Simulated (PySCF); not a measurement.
# C2H10AlBO: core binding energies at several levels of theory, part 2 of 4

PySCF 2.14.0. Atoms count from 0. The steps go on from the part before.

**5. Core holes by ΔSCF: PBE0, X2C**

The job: settings as JSON, then the geometry in Å.

```
{"job": {"kind": "xps", "xc": "PBE0"}, "charge": 0, "multiplicity": 1}
B     -0.848024    -0.309994    -1.531085
C     -0.905926    -0.717547     0.033445
O      0.307240    -0.093714     0.554360
C      0.543538    -0.084492     1.946423
Al     0.905392     0.948741    -0.938876
H     -0.853098     0.957870    -1.581337
H     -1.727637    -0.654682    -2.284246
H     -0.841530    -1.800859     0.226558
H     -1.763276    -0.304089     0.591202
H      1.498369     0.426932     2.123909
H      0.605213    -1.119025     2.317394
H     -0.264975     0.452101     2.467826
H      0.752188     2.472941    -0.481307
H      0.244910    -0.696466    -1.970475
H      2.332643     0.503904    -1.480575
```

Method: delta-SCF UKS PBE0, pcX-2 on the ionised atom, pcseg-1 elsewhere, spin-free X2C.

Output:

```text
ground state, core basis on atom 0 (B), 155 functions
  cycle   1  E = -424.78875110  |g| = 4.17e-01
  cycle   2  E = -424.78417743  |g| = 4.73e-01
  cycle   3  E = -424.83161760  |g| = 8.97e-02
  cycle   4  E = -424.83309494  |g| = 2.51e-02
  cycle   5  E = -424.83325948  |g| = 4.42e-03
  cycle   6  E = -424.83326454  |g| = 1.73e-03
  cycle   7  E = -424.83326627  |g| = 1.77e-04
  E(ground) = -424.83331956 Eh
hole in B 1s of atom 0
  cycle   1  E = -417.28742824  |g| = 1.18e+00
  cycle   2  E = -417.00743422  |g| = 1.24e+00
  cycle   3  E = -417.69059317  |g| = 2.11e-01
  cycle   4  E = -417.71428591  |g| = 5.44e-02
  cycle   5  E = -417.71526681  |g| = 2.96e-02
  cycle   6  E = -417.71560907  |g| = 4.88e-03
  cycle   7  E = -417.71562323  |g| = 1.68e-03
  cycle   8  E = -417.71562625  |g| = 5.83e-04
  cycle   9  E = -417.71562748  |g| = 1.76e-04
  E(ion) = -417.71571685 Eh   <S^2> = 0.7636   hole on atom = 1.000   binding energy = 193.680 eV
ground state, core basis on atom 1 (C), 155 functions
  cycle   1  E = -424.84001739  |g| = 5.83e-02
  cycle   2  E = -424.84001676  |g| = 1.42e-02
  cycle   3  E = -424.84001687  |g| = 1.40e-02
  cycle   4  E = -424.84006094  |g| = 1.20e-03
  cycle   5  E = -424.84006065  |g| = 2.75e-04
  E(ground) = -424.84002994 Eh
hole in C 1s of atom 1
  cycle   1  E = -413.56953937  |g| = 1.51e+00
  cycle   2  E = -411.25069963  |g| = 2.31e+00
  cycle   3  E = -413.87782918  |g| = 7.35e-01
  cycle   4  E = -414.07065095  |g| = 3.69e-01
  cycle   5  E = -414.12128410  |g| = 9.82e-02
  cycle   6  E = -414.12501043  |g| = 1.35e-02
  cycle   7  E = -414.12512314  |g| = 3.30e-03
  cycle   8  E = -414.12513355  |g| = 1.47e-03
  cycle   9  E = -414.12513530  |g| = 6.65e-04
  cycle  10  E = -414.12513669  |g| = 2.60e-04
  E(ion) = -414.12505815 Eh   <S^2> = 0.7654   hole on atom = 1.000   binding energy = 291.569 eV
ground state, core basis on atom 2 (O), 155 functions
  cycle   1  E = -424.86828949  |g| = 9.18e-02
  cycle   2  E = -424.86808638  |g| = 4.58e-02
  cycle   3  E = -424.86812464  |g| = 4.39e-02
  cycle   4  E = -424.86844337  |g| = 1.46e-03
  cycle   5  E = -424.86844401  |g| = 2.45e-04
  E(ground) = -424.86796578 Eh
hole in O 1s of atom 2
  cycle   1  E = -404.21487959  |g| = 2.24e+00
  cycle   2  E = -403.74248006  |g| = 2.21e+00
  cycle   3  E = -404.99573488  |g| = 3.67e-01
  cycle   4  E = -405.03817295  |g| = 9.71e-02
  cycle   5  E = -405.04263200  |g| = 2.65e-02
  cycle   6  E = -405.04295294  |g| = 3.66e-03
  cycle   7  E = -405.04296004  |g| = 1.39e-03
  cycle   8  E = -405.04296184  |g| = 4.24e-04
  E(ion) = -405.04235852 Eh   <S^2> = 0.7589   hole on atom = 1.000   binding energy = 539.482 eV
ground state, core basis on atom 3 (C), 155 functions
  cycle   1  E = -424.83865739  |g| = 8.24e-02
  cycle   2  E = -424.83781869  |g| = 9.13e-02
  cycle   3  E = -424.83920965  |g| = 1.97e-02
  cycle   4  E = -424.83927730  |g| = 3.47e-03
  cycle   5  E = -424.83928078  |g| = 4.07e-04
  E(ground) = -424.83914820 Eh
hole in C 1s of atom 3
  cycle   1  E = -413.53403682  |g| = 1.50e+00
  cycle   2  E = -411.45500966  |g| = 2.23e+00
  cycle   3  E = -413.82684653  |g| = 7.52e-01
  cycle   4  E = -414.03029773  |g| = 3.45e-01
  cycle   5  E = -414.07507037  |g| = 9.13e-02
  cycle   6  E = -414.07825951  |g| = 1.63e-02
  cycle   7  E = -414.07841540  |g| = 3.65e-03
  cycle   8  E = -414.07842504  |g| = 1.70e-03
  cycle   9  E = -414.07842721  |g| = 8.38e-04
  cycle  10  E = -414.07842853  |g| = 2.92e-04
  E(ion) = -414.07827210 Eh   <S^2> = 0.7653   hole on atom = 1.000   binding energy = 292.818 eV
ground state, core basis on atom 4 (Al), 166 functions
  cycle   1  E = -424.88306855  |g| = 1.78e-01
  cycle   2  E = -424.88314944  |g| = 2.41e-02
  cycle   3  E = -424.88317421  |g| = 1.71e-02
  cycle   4  E = -424.88321859  |g| = 4.29e-03
  cycle   5  E = -424.88322120  |g| = 5.18e-04
  cycle   6  E = -424.88322097  |g| = 1.05e-04
  E(ground) = -424.88328993 Eh
hole in Al 1s of atom 4
  cycle   1  E = -366.34863177  |g| = 4.02e+00
  cycle   2  E = -366.85009959  |g| = 1.75e+00
  cycle   3  E = -367.28442149  |g| = 3.77e-01
  cycle   4  E = -367.35325221  |g| = 1.40e-01
  cycle   5  E = -367.36684976  |g| = 1.83e-02
  cycle   6  E = -367.36702694  |g| = 7.66e-03
  cycle   7  E = -367.36705700  |g| = 1.81e-03
  cycle   8  E = -367.36705802  |g| = 6.67e-04
  cycle   9  E = -367.36705899  |g| = 2.05e-04
  E(ion) = -367.36712465 Eh   <S^2> = 0.7518   hole on atom = 1.000   binding energy = 1565.095 eV
hole in Al 2p of atom 4
  cycle   1  E = -421.65720981  |g| = 1.08e+00
  cycle   2  E = -421.74841707  |g| = 7.59e-01
  cycle   3  E = -421.92708374  |g| = 1.16e-01
  cycle   4  E = -421.93527804  |g| = 4.00e-02
  cycle   5  E = -421.93617540  |g| = 1.74e-02
  cycle   6  E = -421.93629573  |g| = 3.33e-03
  cycle   7  E = -421.93630042  |g| = 1.05e-03
  cycle   8  E = -421.93630110  |g| = 3.14e-04
  E(ion) = -421.93637094 Eh   <S^2> = 0.7525   hole on atom = 1.004   binding energy = 80.190 eV
  2p3/2 = 80.136 eV   2p1/2 = 80.575 eV
```

It took 38 s on 1 thread of Arm Neoverse V2, shared host; peak memory 0.66 GiB.

The holes in one table. −ε is the ground-state orbital energy:

| hole | stands for | ΔSCF (eV; 2p as the shell's mean) | −ε (eV) | ⟨S²⟩ |
| --- | --- | --- | --- | --- |
| B1s on B0 | B0 | 193.68 | 183.2 | 0.764 |
| C1s on C1 | C1 | 291.57 | 279.7 | 0.765 |
| O1s on O2 | O2 | 539.48 | 525.2 | 0.759 |
| C1s on C3 | C3 | 292.82 | 280.6 | 0.765 |
| Al1s on Al4 | Al4 | 1565.09 | 1530.9 | 0.752 |
| Al2p on Al4 | Al4 | 80.28 | 73.6 | 0.752 |

With the spin-orbit splitting: Al4 2p3/2 80.14, 2p1/2 80.57 eV. The table gives each 2p level as the mean over the whole 2p shell (two parts 2p3/2, one part 2p1/2), which differs a little from the single hole in the log.

**6. Core-electron binding energies: PBE, X2C**

The job, as its differences from that of step 5:

```diff
@@ -1,2 +1,2 @@
-{"job": {"kind": "xps", "xc": "PBE0"}, "charge": 0, "multiplicity": 1}
+{"job": {"kind": "xps", "xc": "PBE"}, "charge": 0, "multiplicity": 1}
 B     -0.848024    -0.309994    -1.531085
```

Method: delta-SCF UKS PBE, pcX-2 on the ionised atom, pcseg-1 elsewhere, spin-free X2C.

Output:

```text
ground state, core basis on atom 0 (B), 155 functions
  cycle   1  E = -424.70107792  |g| = 5.48e-01
  cycle   2  E = -424.60892287  |g| = 8.49e-01
  cycle   3  E = -424.77811314  |g| = 1.69e-01
  cycle   4  E = -424.78389108  |g| = 4.65e-02
  cycle   5  E = -424.78444695  |g| = 1.06e-02
  cycle   6  E = -424.78447430  |g| = 4.65e-03
  cycle   7  E = -424.78447878  |g| = 4.46e-04
  E(ground) = -424.78453248 Eh
hole in B 1s of atom 0
  cycle   1  E = -417.24675118  |g| = 1.19e+00
  cycle   2  E = -416.14726104  |g| = 1.77e+00
  cycle   3  E = -417.62863219  |g| = 2.73e-01
  cycle   4  E = -417.67039458  |g| = 1.21e-01
  cycle   5  E = -417.67605651  |g| = 7.62e-02
  cycle   6  E = -417.67834032  |g| = 1.03e-02
  cycle   7  E = -417.67838723  |g| = 3.33e-03
  cycle   8  E = -417.67839290  |g| = 8.05e-04
  cycle   9  E = -417.67839363  |g| = 2.34e-04
  E(ion) = -417.67849497 Eh   <S^2> = 0.7617   hole on atom = 1.000   binding energy = 193.365 eV
ground state, core basis on atom 1 (C), 155 functions
  cycle   1  E = -424.79138930  |g| = 7.30e-02
  cycle   2  E = -424.79130247  |g| = 2.61e-02
  cycle   3  E = -424.79120377  |g| = 3.33e-02
  cycle   4  E = -424.79145683  |g| = 3.64e-03
  cycle   5  E = -424.79145832  |g| = 8.04e-04
  cycle   6  E = -424.79145992  |g| = 1.25e-04
  E(ground) = -424.79139639 Eh
hole in C 1s of atom 1
  cycle   1  E = -413.53464560  |g| = 1.52e+00
  cycle   2  E = -410.57849657  |g| = 2.64e+00
  cycle   3  E = -413.76239647  |g| = 8.57e-01
  cycle   4  E = -413.97939949  |g| = 5.48e-01
  cycle   5  E = -414.08595872  |g| = 1.26e-01
  cycle   6  E = -414.09208344  |g| = 2.85e-02
  cycle   7  E = -414.09260941  |g| = 6.06e-03
  cycle   8  E = -414.09263176  |g| = 1.88e-03
  cycle   9  E = -414.09263219  |g| = 5.69e-04
  cycle  10  E = -414.09263283  |g| = 2.27e-04
  E(ion) = -414.09250643 Eh   <S^2> = 0.7626   hole on atom = 1.000   binding energy = 291.132 eV
ground state, core basis on atom 2 (O), 155 functions
  cycle   1  E = -424.81894977  |g| = 1.15e-01
  cycle   2  E = -424.81819499  |g| = 7.55e-02
  cycle   3  E = -424.81800316  |g| = 8.32e-02
  cycle   4  E = -424.81916610  |g| = 2.14e-03
  cycle   5  E = -424.81916785  |g| = 5.69e-04
  cycle   6  E = -424.81916712  |g| = 1.66e-04
  E(ground) = -424.81853351 Eh
hole in O 1s of atom 2
  cycle   1  E = -404.17527392  |g| = 2.26e+00
  cycle   2  E = -400.50443289  |g| = 3.26e+00
  cycle   3  E = -404.51259142  |g| = 9.29e-01
  cycle   4  E = -404.93747189  |g| = 3.81e-01
  cycle   5  E = -404.99588562  |g| = 1.50e-01
  cycle   6  E = -405.00421382  |g| = 1.29e-02
  cycle   7  E = -405.00427115  |g| = 7.28e-03
  cycle   8  E = -405.00429747  |g| = 1.38e-03
  cycle   9  E = -405.00429974  |g| = 3.10e-04
  E(ion) = -405.00349141 Eh   <S^2> = 0.7572   hole on atom = 1.000   binding energy = 539.195 eV
ground state, core basis on atom 3 (C), 155 functions
  cycle   1  E = -424.79025535  |g| = 9.46e-02
  cycle   2  E = -424.78815250  |g| = 1.26e-01
  cycle   3  E = -424.79067895  |g| = 3.71e-02
  cycle   4  E = -424.79091373  |g| = 8.90e-03
  cycle   5  E = -424.79093486  |g| = 1.06e-03
  cycle   6  E = -424.79093363  |g| = 1.97e-04
  E(ground) = -424.79073876 Eh
hole in C 1s of atom 3
  cycle   1  E = -413.50040556  |g| = 1.51e+00
  cycle   2  E = -409.66326034  |g| = 2.92e+00
  cycle   3  E = -413.76705446  |g| = 7.76e-01
  cycle   4  E = -413.92153498  |g| = 5.88e-01
  cycle   5  E = -414.03683444  |g| = 1.56e-01
  cycle   6  E = -414.04684109  |g| = 4.09e-02
  cycle   7  E = -414.04784317  |g| = 1.02e-02
  cycle   8  E = -414.04790150  |g| = 4.13e-03
  cycle   9  E = -414.04791033  |g| = 9.73e-04
  cycle  10  E = -414.04791047  |g| = 4.04e-04
  E(ion) = -414.04768596 Eh   <S^2> = 0.7630   hole on atom = 1.000   binding energy = 292.333 eV
ground state, core basis on atom 4 (Al), 166 functions
  cycle   1  E = -424.83451700  |g| = 2.28e-01
  cycle   2  E = -424.83454897  |g| = 4.09e-02
  cycle   3  E = -424.83454383  |g| = 3.40e-02
  cycle   4  E = -424.83471897  |g| = 1.15e-02
  cycle   5  E = -424.83474453  |g| = 1.57e-03
  cycle   6  E = -424.83474459  |g| = 3.29e-04
  E(ground) = -424.83480722 Eh
hole in Al 1s of atom 4
  cycle   1  E = -366.32689734  |g| = 4.04e+00
  cycle   2  E = -366.22599614  |g| = 2.25e+00
  cycle   3  E = -366.99712248  |g| = 7.14e-01
  cycle   4  E = -367.28439169  |g| = 3.14e-01
  cycle   5  E = -367.35224301  |g| = 7.08e-02
  cycle   6  E = -367.35494484  |g| = 3.40e-02
  cycle   7  E = -367.35561831  |g| = 6.96e-03
  cycle   8  E = -367.35564404  |g| = 1.87e-03
  cycle   9  E = -367.35564641  |g| = 4.18e-04
  E(ion) = -367.35570238 Eh   <S^2> = 0.7514   hole on atom = 1.000   binding energy = 1564.086 eV
hole in Al 2p of atom 4
  cycle   1  E = -421.61464860  |g| = 1.09e+00
  cycle   2  E = -421.45698090  |g| = 1.06e+00
  cycle   3  E = -421.85340220  |g| = 2.38e-01
  cycle   4  E = -421.89315117  |g| = 7.97e-02
  cycle   5  E = -421.89686341  |g| = 3.84e-02
  cycle   6  E = -421.89764474  |g| = 8.60e-03
  cycle   7  E = -421.89767093  |g| = 3.32e-03
  cycle   8  E = -421.89767504  |g| = 9.54e-04
  cycle   9  E = -421.89767597  |g| = 2.59e-04
  E(ion) = -421.89773590 Eh   <S^2> = 0.7516   hole on atom = 1.003   binding energy = 79.922 eV
  2p3/2 = 79.879 eV   2p1/2 = 80.331 eV
```

Wall time 22 s (1 thread of Arm Neoverse V2, shared host); peak memory 0.61 GiB.

Binding energies by hole, beside the orbital energy of the ground state; the difference holds orbital relaxation and, for a density functional, its self-interaction error:

| hole | stands for | ΔSCF (eV; 2p as the shell's mean) | −ε (eV) | ⟨S²⟩ |
| --- | --- | --- | --- | --- |
| B1s on B0 | B0 | 193.37 | 175.7 | 0.762 |
| C1s on C1 | C1 | 291.13 | 270.4 | 0.763 |
| O1s on O2 | O2 | 539.19 | 512.7 | 0.757 |
| C1s on C3 | C3 | 292.33 | 271.4 | 0.763 |
| Al1s on Al4 | Al4 | 1564.09 | 1509.6 | 0.751 |
| Al2p on Al4 | Al4 | 80.03 | 68.7 | 0.752 |

With the spin-orbit splitting: Al4 2p3/2 79.88, 2p1/2 80.33 eV. The table gives each 2p level as the mean over the whole 2p shell (two parts 2p3/2, one part 2p1/2), which differs a little from the single hole in the log.

**7. Core-electron binding energies: HF, X2C**

The job, as its differences from that of step 6:

```diff
@@ -1,2 +1,2 @@
-{"job": {"kind": "xps", "xc": "PBE"}, "charge": 0, "multiplicity": 1}
+{"job": {"kind": "xps", "xc": "HF"}, "charge": 0, "multiplicity": 1}
 B     -0.848024    -0.309994    -1.531085
```

With the program's defaults for keys left out, this is: delta-SCF UKS HF, pcX-2 on the ionised atom, pcseg-1 elsewhere, spin-free X2C.

Output:

```text
ground state, core basis on atom 0 (B), 155 functions
  cycle   1  E = -423.35175282  |g| = 4.68e-01
  cycle   2  E = -423.42182666  |g| = 1.70e-01
  cycle   3  E = -423.42906205  |g| = 5.65e-02
  cycle   4  E = -423.42999582  |g| = 1.55e-02
  cycle   5  E = -423.43005211  |g| = 2.64e-03
  cycle   6  E = -423.43005574  |g| = 5.72e-04
  cycle   7  E = -423.43005599  |g| = 1.73e-04
  E(ground) = -423.43005599 Eh
hole in B 1s of atom 0
  cycle   1  E = -415.88132144  |g| = 1.17e+00
  cycle   2  E = -416.20256514  |g| = 4.76e-01
  cycle   3  E = -416.29869312  |g| = 8.16e-02
  cycle   4  E = -416.30208685  |g| = 1.82e-02
  cycle   5  E = -416.30246925  |g| = 1.25e-02
  cycle   6  E = -416.30275532  |g| = 7.63e-03
  cycle   7  E = -416.30293653  |g| = 2.70e-03
  cycle   8  E = -416.30295695  |g| = 8.62e-04
  cycle   9  E = -416.30295855  |g| = 3.24e-04
  E(ion) = -416.30295855 Eh   <S^2> = 0.7849   hole on atom = 1.000   binding energy = 193.938 eV
ground state, core basis on atom 1 (C), 155 functions
  cycle   1  E = -423.43626866  |g| = 2.64e-02
  cycle   2  E = -423.43633959  |g| = 3.59e-03
  cycle   3  E = -423.43634300  |g| = 1.36e-03
  cycle   4  E = -423.43634348  |g| = 2.67e-04
  E(ground) = -423.43634348 Eh
hole in C 1s of atom 1
  cycle   1  E = -412.15175092  |g| = 1.49e+00
  cycle   2  E = -412.49103747  |g| = 7.94e-01
  cycle   3  E = -412.69647182  |g| = 1.32e-01
  cycle   4  E = -412.70321435  |g| = 4.05e-02
  cycle   5  E = -412.70409159  |g| = 1.78e-02
  cycle   6  E = -412.70459832  |g| = 1.12e-02
  cycle   7  E = -412.70494150  |g| = 5.47e-03
  cycle   8  E = -412.70503247  |g| = 2.41e-03
  cycle   9  E = -412.70504823  |g| = 1.27e-03
  cycle  10  E = -412.70505276  |g| = 5.06e-04
  cycle  11  E = -412.70505347  |g| = 1.51e-04
  E(ion) = -412.70505347 Eh   <S^2> = 0.7953   hole on atom = 1.000   binding energy = 292.013 eV
ground state, core basis on atom 2 (O), 155 functions
  cycle   1  E = -423.46747747  |g| = 3.79e-02
  cycle   2  E = -423.46761119  |g| = 9.24e-03
  cycle   3  E = -423.46762317  |g| = 5.30e-03
  cycle   4  E = -423.46762770  |g| = 4.66e-04
  E(ground) = -423.46762770 Eh
hole in O 1s of atom 2
  cycle   1  E = -402.81979412  |g| = 2.21e+00
  cycle   2  E = -403.31940463  |g| = 1.21e+00
  cycle   3  E = -403.64131360  |g| = 1.15e-01
  cycle   4  E = -403.64527983  |g| = 2.16e-02
  cycle   5  E = -403.64566980  |g| = 1.06e-02
  cycle   6  E = -403.64580028  |g| = 4.04e-03
  cycle   7  E = -403.64582301  |g| = 9.91e-04
  cycle   8  E = -403.64582437  |g| = 3.05e-04
  E(ion) = -403.64582437 Eh   <S^2> = 0.7702   hole on atom = 1.000   binding energy = 539.379 eV
ground state, core basis on atom 3 (C), 155 functions
  cycle   1  E = -423.43422191  |g| = 4.79e-02
  cycle   2  E = -423.43443849  |g| = 2.97e-02
  cycle   3  E = -423.43458876  |g| = 2.71e-03
  cycle   4  E = -423.43459084  |g| = 5.81e-04
  cycle   5  E = -423.43459099  |g| = 2.21e-04
  E(ground) = -423.43459099 Eh
hole in C 1s of atom 3
  cycle   1  E = -412.10898407  |g| = 1.48e+00
  cycle   2  E = -412.46054250  |g| = 7.56e-01
  cycle   3  E = -412.64307179  |g| = 1.21e-01
  cycle   4  E = -412.64894009  |g| = 3.46e-02
  cycle   5  E = -412.64970055  |g| = 1.81e-02
  cycle   6  E = -412.65022201  |g| = 1.12e-02
  cycle   7  E = -412.65053866  |g| = 4.99e-03
  cycle   8  E = -412.65060314  |g| = 1.70e-03
  cycle   9  E = -412.65060930  |g| = 7.69e-04
  cycle  10  E = -412.65061047  |g| = 3.79e-04
  E(ion) = -412.65061047 Eh   <S^2> = 0.7934   hole on atom = 1.000   binding energy = 293.447 eV
ground state, core basis on atom 4 (Al), 166 functions
  cycle   1  E = -423.48157034  |g| = 6.43e-02
  cycle   2  E = -423.48178898  |g| = 6.59e-03
  cycle   3  E = -423.48179846  |g| = 1.89e-03
  cycle   4  E = -423.48179943  |g| = 6.17e-04
  cycle   5  E = -423.48179955  |g| = 1.69e-04
  E(ground) = -423.48179955 Eh
hole in Al 1s of atom 4
  cycle   1  E = -364.88008111  |g| = 3.96e+00
  cycle   2  E = -365.78649432  |g| = 9.52e-01
  cycle   3  E = -365.86668305  |g| = 6.24e-02
  cycle   4  E = -365.86762030  |g| = 1.14e-02
  cycle   5  E = -365.86769048  |g| = 3.90e-03
  cycle   6  E = -365.86770545  |g| = 1.68e-03
  cycle   7  E = -365.86770999  |g| = 1.05e-03
  cycle   8  E = -365.86771262  |g| = 4.76e-04
  E(ion) = -365.86771262 Eh   <S^2> = 0.7539   hole on atom = 1.000   binding energy = 1567.759 eV
hole in Al 2p of atom 4
  cycle   1  E = -420.27865598  |g| = 1.07e+00
  cycle   2  E = -420.52804271  |g| = 3.38e-01
  cycle   3  E = -420.54595146  |g| = 2.90e-02
  cycle   4  E = -420.54634541  |g| = 1.08e-02
  cycle   5  E = -420.54643844  |g| = 5.48e-03
  cycle   6  E = -420.54647881  |g| = 3.04e-03
  cycle   7  E = -420.54649821  |g| = 1.42e-03
  cycle   8  E = -420.54650388  |g| = 3.82e-04
  E(ion) = -420.54650388 Eh   <S^2> = 0.7589   hole on atom = 1.003   binding energy = 79.873 eV
  2p3/2 = 79.779 eV   2p1/2 = 80.183 eV
```

Run time: 20 s. Hardware: 1 thread of Arm Neoverse V2, shared host; peak memory 0.59 GiB.

The holes in one table. −ε is the ground-state orbital energy:

| hole | stands for | ΔSCF (eV; 2p as the shell's mean) | −ε (eV) | ⟨S²⟩ |
| --- | --- | --- | --- | --- |
| B1s on B0 | B0 | 193.94 | 205.4 | 0.785 |
| C1s on C1 | C1 | 292.01 | 307.1 | 0.795 |
| O1s on O2 | O2 | 539.38 | 561.9 | 0.770 |
| C1s on C3 | C3 | 293.45 | 308.2 | 0.793 |
| Al1s on Al4 | Al4 | 1567.76 | 1594.6 | 0.754 |
| Al2p on Al4 | Al4 | 79.91 | 87.2 | 0.759 |

With the spin-orbit splitting: Al4 2p3/2 79.78, 2p1/2 80.18 eV. The table gives each 2p level as the mean over the whole 2p shell (two parts 2p3/2, one part 2p1/2), which differs a little from the single hole in the log.

[end of part 2 of 4]
